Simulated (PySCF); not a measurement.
# C₂H₁₀NSi₂−: runs on many settings, part 2 of 2

PySCF 2.14.0. Atoms count from 0.

### 5 TDDFT and polarisability: BHandHLYP/def2-SVPD

Job settings and geometry (Å):

```
{"job": {"kind": "uv", "xc": "BHandHLYP", "basis": "def2-SVPD", "nstates": 1, "ntriplets": 5, "tda": false}, "charge": -1, "multiplicity": 1}
C     -1.480374    -1.695829     0.213210
Si    -0.184346    -0.346728     0.617548
C     -1.205866     1.262045     0.873608
N      0.963910    -0.310059    -0.589696
Si     2.376101     0.513640    -0.933377
H     -2.258890    -1.759946     0.971564
H     -1.963481    -1.504554    -0.740598
H     -1.004088    -2.669660     0.147747
H      0.225650    -0.671257     2.031936
H     -0.538923     2.078794     1.139601
H     -1.959177     1.181750     1.656305
H     -1.714219     1.548696    -0.044069
H      2.368975     2.012932    -0.912907
H      2.804154     0.166099    -2.316465
H      3.566160     0.202068    -0.078766
```

With the program's defaults for keys left out, this is: TDDFT BHandHLYP/def2-SVPD, vertical, gas phase, core orbitals frozen in the response.

What it wrote:

```text
coarse grid: 12688 points
cycle   1  E = -715.4856037708  dE =  5.148e-02  |g| = 7.107e-01  |ddm| = 4.554e+00
cycle   2  E = -715.3442689547  dE =  1.413e-01  |g| = 1.028e+00  |ddm| = 3.565e+00
cycle   3  E = -715.6191080859  dE = -2.748e-01  |g| = 1.132e-01  |ddm| = 2.655e+00
cycle   4  E = -715.6218339572  dE = -2.726e-03  |g| = 4.392e-02  |ddm| = 2.379e-01
cycle   5  E = -715.6223641973  dE = -5.302e-04  |g| = 3.813e-03  |ddm| = 8.200e-02
cycle   6  E = -715.6223690070  dE = -4.810e-06  |g| = 1.169e-03  |ddm| = 1.592e-02
final grid: 110984 points
cycle   7  E = -715.6836270896  dE = -1.103e-05  |g| = 2.746e-03  |ddm| = 5.294e-02
cycle   8  E = -715.6836269558  dE =  1.337e-07  |g| = 2.935e-03  |ddm| = 1.139e-02
cycle   9  E = -715.6836291173  dE = -2.161e-06  |g| = 4.552e-04  |ddm| = 4.285e-03
cycle  10  E = -715.6836291647  dE = -4.746e-08  |g| = 8.228e-05  |ddm| = 8.907e-04
cycle  11  E = -715.6836291673  dE = -2.534e-09  |g| = 9.898e-06  |ddm| = 3.464e-04
cycle  12  E = -715.6836291673  dE = -5.298e-11  |g| = 4.393e-06  |ddm| = 6.478e-05
converged SCF energy = -715.6836291673

Static polarisability (au): isotropic 98.526, principal 86.182 94.329 115.066

Singlet excitations
state   eV       nm        f      main configurations
  1   5.1231    242.0   0.02086   H->L 0.72, H->L+3 0.15

Triplet excitations (Tamm-Dancoff, eV): 4.9859 5.2700 5.4104 5.6067 5.6678
```

Run time: 18 s. Hardware: 1 thread of Intel Xeon 6975P-C, shared host; peak memory 0.78 GiB.

The orbitals next to the gap, with their largest atomic shares:

```tsv
orbital	eV	atoms
HOMO−3	-5.46	C2 25 %, Si1 22 %, H8 16 %
HOMO−2	-5.24	C0 30 %, Si1 17 %, Si4 11 %
HOMO−1	-2.72	N3 58 %, Si4 13 %, Si1 11 %
HOMO	-2.45	N3 58 %, Si4 14 %, Si1 12 %
LUMO	4.67	C2 19 %, C0 14 %, Si1 13 %
LUMO+1	5.03	Si4 49 %, H12 8 %, H13 8 %
LUMO+2	5.26	C0 17 %, C2 16 %, Si4 11 %
```

With each of the 1 states as a Gaussian band of 0.4 eV half-width at 1/e, the curve within the window shown has maxima at 242 nm (ε 840) L/(mol cm). Beyond the last state computed it falls off for lack of states. The curve at chosen wavelengths:

| nm | ε (L/mol/cm) |
| --- | --- |
| 229 | 481 |
| 231 | 566 |
| 233 | 647 |
| 234 | 684 |
| 236 | 749 |
| 238 | 799 |
| 240 | 831 |
| 242 | 844 |
| 243 | 844 |
| 245 | 829 |
| 247 | 798 |
| 249 | 752 |
| 251 | 696 |
| 252 | 665 |
| 254 | 599 |
| 256 | 530 |
| 258 | 462 |
| 260 | 397 |
| 261 | 366 |
| 263 | 307 |
| 265 | 255 |
| 267 | 209 |
| 269 | 169 |
| 270 | 151 |
| 272 | 120 |
| 274 | 95 |

Leading natural transition orbitals of singlet state 1: the hole lies on N3 69 %; H12, H14 about 6 % each; the particle on H9, H12, H14 about 12 % each; H11, H13 about 9 % each; N3 9 %.

Ground-state properties from the same run:

```tsv
property	computed
polarisability (Å³)	14.60
HOMO–LUMO gap (eV)	7.12
−ε(HOMO) (eV)	2.45
```

### 6 Nuclear shieldings: PBE0/pcSseg-1

The job, as its differences from that of step 5:

```diff
@@ -1,2 +1,2 @@
-{"job": {"kind": "uv", "xc": "BHandHLYP", "basis": "def2-SVPD", "nstates": 1, "ntriplets": 5, "tda": false}, "charge": -1, "multiplicity": 1}
+{"job": {"kind": "nmr", "xc": "PBE0", "basis": "pcSseg-1", "pop": false, "scf": {"guess": "sap"}}, "charge": -1, "multiplicity": 1}
 C     -1.480374    -1.695829     0.213210
```

Method: GIAO PBE0/pcSseg-1 NMR shielding, non-relativistic, gas phase.

What it wrote:

```text
final grid: 110984 points
cycle   1  E = -707.4227951000  dE =  5.903e+00  |g| = 4.355e+00  |ddm| = 5.035e+01
cycle   2  E = -691.7066726607  dE =  1.572e+01  |g| = 7.829e+00  |ddm| = 5.082e+01
cycle   3  E = -714.1131159567  dE = -2.241e+01  |g| = 2.358e+00  |ddm| = 7.142e+00
cycle   4  E = -715.1153843266  dE = -1.002e+00  |g| = 1.317e+00  |ddm| = 3.476e+00
cycle   5  E = -715.4852827928  dE = -3.699e-01  |g| = 6.903e-01  |ddm| = 2.089e+00
cycle   6  E = -715.5845221926  dE = -9.924e-02  |g| = 1.948e-01  |ddm| = 6.094e-01
cycle   7  E = -715.5933954831  dE = -8.873e-03  |g| = 6.959e-02  |ddm| = 2.139e-01
cycle   8  E = -715.5946897422  dE = -1.294e-03  |g| = 1.811e-02  |ddm| = 1.166e-01
cycle   9  E = -715.5947651529  dE = -7.541e-05  |g| = 3.103e-03  |ddm| = 2.050e-02
cycle  10  E = -715.5947669406  dE = -1.788e-06  |g| = 1.678e-03  |ddm| = 4.104e-03
cycle  11  E = -715.5947676379  dE = -6.973e-07  |g| = 1.813e-04  |ddm| = 1.555e-03
cycle  12  E = -715.5947676460  dE = -8.086e-09  |g| = 3.556e-05  |ddm| = 2.443e-04
cycle  13  E = -715.5947676464  dE = -3.773e-10  |g| = 7.716e-06  |ddm| = 6.320e-05
converged SCF energy = -715.5947676464

GIAO shielding tensors (ppm)
atom      isotropic    diamagn.    paramagn.     s11        s22        s33       span
  0 C      180.985     252.961     -71.976    170.226    180.662    192.067     21.841
  1 Si     400.454     878.602    -478.148    340.418    369.873    491.072    150.655
  2 C      182.029     254.556     -72.527    172.808    182.216    191.063     18.256
  3 N      229.296     325.956     -96.660    132.973    267.723    287.192    154.219
  4 Si     443.006     878.683    -435.677    382.551    392.253    554.214    171.663
  5 H       32.618      31.516       1.102     28.624     30.361     38.868     10.244
  6 H       32.037      32.381      -0.345     29.116     30.068     36.925      7.809
  7 H       31.895      31.322       0.574     28.226     29.661     37.800      9.574
  8 H       26.176      29.806      -3.630     23.472     24.039     31.019      7.547
  9 H       31.821      32.544      -0.723     27.946     30.077     37.440      9.494
 10 H       32.453      31.944       0.509     28.666     30.022     38.672     10.006
 11 H       32.217      33.048      -0.831     29.472     29.969     37.211      7.738
 12 H       26.254      29.658      -3.405     22.549     24.232     31.980      9.431
 13 H       26.580      29.436      -2.857     22.992     24.213     32.534      9.542
 14 H       26.274      28.957      -2.683     22.917     23.654     32.250      9.333
```

Wall time 12 s (1 thread of Intel Xeon 6975P-C, shared host); peak memory 0.72 GiB.

In short: δ C0 5.4, Si1 -51.3, Si4 -93.8, N3 38.4, H8 5.54, H12 5.35 ppm (means over like atoms).

### 7 Side by side: NMR shifts

Shifts (ppm), means over like atoms, with basis size and wall time:

```tsv
run	C0	H8	H12	H5	Si1	Si4	N3	functions	time
HSE06/3-21G	6.5	5.76	5.59	-0.46	-38.0	-44.4	11.7	73	12 s
PBE0/pcseg-1	7.2	5.45	5.39	-0.40	-55.1	-98.0	37.4	128	12 s
PBE0/pcSseg-1	5.4	5.54	5.35	-0.46	-51.3	-93.8	38.4	149	12 s
```

### 8 Summary of results

The summary covers parts 1 to 2.

```
                                                             quantity                                               value
¹³C shifts against TMS (HSE06/3-21G, means over atoms taken as alike)                                             6.5 ppm
 ¹H shifts against TMS (HSE06/3-21G, means over atoms taken as alike)                               5.76, 5.59, -0.46 ppm
                                ²⁹Si shifts against TMS (HSE06/3-21G)                                    -38.0, -44.4 ppm
                                 ¹⁵N shifts against NH3 (HSE06/3-21G)                                            11.7 ppm
                       largest coupling of the table (PW91/6-31++G**)  ¹J(Si,H) Si4–H12, -142.2 Hz (mean over like pairs)
                                 lowest singlet (BHandHLYP/def2-SVPD)                         5.12 eV (242 nm), f = 0.021
                                                       lowest triplet                                             4.99 eV
                                            range of the shift of Si4                                  -98.0 to -44.4 ppm
```

What this shows: Single values in the summary come from the first sound run of each kind (HSE06/3-21G; PW91/6-31++G**; BHandHLYP/def2-SVPD), which need not be the best level. At HSE06/3-21G: The largest span, 240 ppm, is at N3, where the paramagnetic term is -70 ppm. Of the pairs tabulated at PW91/6-31++G**, Si4–H12 (mean over like pairs) couples most strongly (-142.2 Hz; Fermi contact -142.0 Hz). Couplings across rotatable bonds belong to this one conformer; where others are populated, the observed values are averages. The lowest singlet, at 5.12 eV, is HOMO→LUMO 0.72, HOMO→LUMO+3 0.15 and is weak. The lowest triplet lies 0.14 eV below the lowest singlet (triplets in Tamm-Dancoff, singlets in full TDDFT). The lowest singlet lies above −ε(HOMO); no detachment energy was computed, so the anion's states may not be bound. Across the 3 runs the shift of Si4 moves most, between -98.0 (PBE0/pcseg-1) and -44.4 ppm (HSE06/3-21G). Couplings from bases without tight functions are rough.
